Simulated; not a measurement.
# NiI2: the cost of one run

Computed with an electronic-structure code (DFT PBE+D3(BJ), scalar-relativistic, plane waves, PAW, unless a step's input says otherwise).

The COD entry's cell or inner coordinates are ideal or old and differ from later refinements, so a difference from it is no clean test against experiment.

## Step 1: Starting point

It takes space group R-3m (No. 166, trigonal). Conventional cell: a = 3.892 Å, b = 3.892 Å, c = 19.634 Å, α = 90.00°, β = 90.00°, γ = 120.00°. Around Ni (site symmetry -3m) lie 6 I at 2.78 Å. Around I (site symmetry 3m) lie 3 Ni at 2.78 Å.

As a file:

```xyz
3
Lattice="1.9460 1.1235 6.5447 -1.9460 1.1235 6.5447 0.0000 -2.2470 6.5447" Properties=species:S:1:pos:R:3 pbc="T T T"
Ni    0.0000    0.0000    0.0000
I     0.0000    0.0000    4.9085
I     0.0000    0.0000   14.7255
```

Source of the structure: the Crystallography Open Database.

(A quick probe on a coarse mesh, which set the mesh and smearing, is not shown.)

## Step 3: A loose first relaxation

Contents of input.yaml:

```yaml
crystal:
  lattice:
    - [1.946, 1.1235236238, 6.5446666667]
    - [-1.946, 1.1235236238, 6.5446666667]
    - [0.0, -2.2470472477, 6.5446666667]
  atoms:
    - { symbol: Ni, position: [0.0, 0.0, 0.0], spin: 1.41 }
    - { symbol: I, position: [0.25, 0.25, 0.25], spin: 0.25 }
    - { symbol: I, position: [0.75, 0.75, 0.75], spin: 0.25 }
basis:
  ecutwfc: 420
kpoints:
  mp_grid: { grid: [6, 6, 6] }
hamiltonian:
  xc: pbe
  dispersion: d3bj
scf:
  occupations: { method: gaussian, width: 0.1 }
output:
  forces: true
  stress: true
  eigenvalues: true
  populations: true
magnetization:
  spin_polarized: true
relax:
  adjacent_minimum: "off"
  f_tol: 0.05
  max_steps: 80
  cell: { stress_tol: 0.5 }
```

The run is started by

```bash
$ dft run input.yaml --threads 1 --pin off --max-ram 2560MiB --backend cpu --events-out ev --progress --plain --runs-dir out
```

What time and memory should one allow on 1 thread of Intel Xeon 6975P-C (Granite Rapids), shared host?

About 34 s, with a peak of 0.53 GiB.
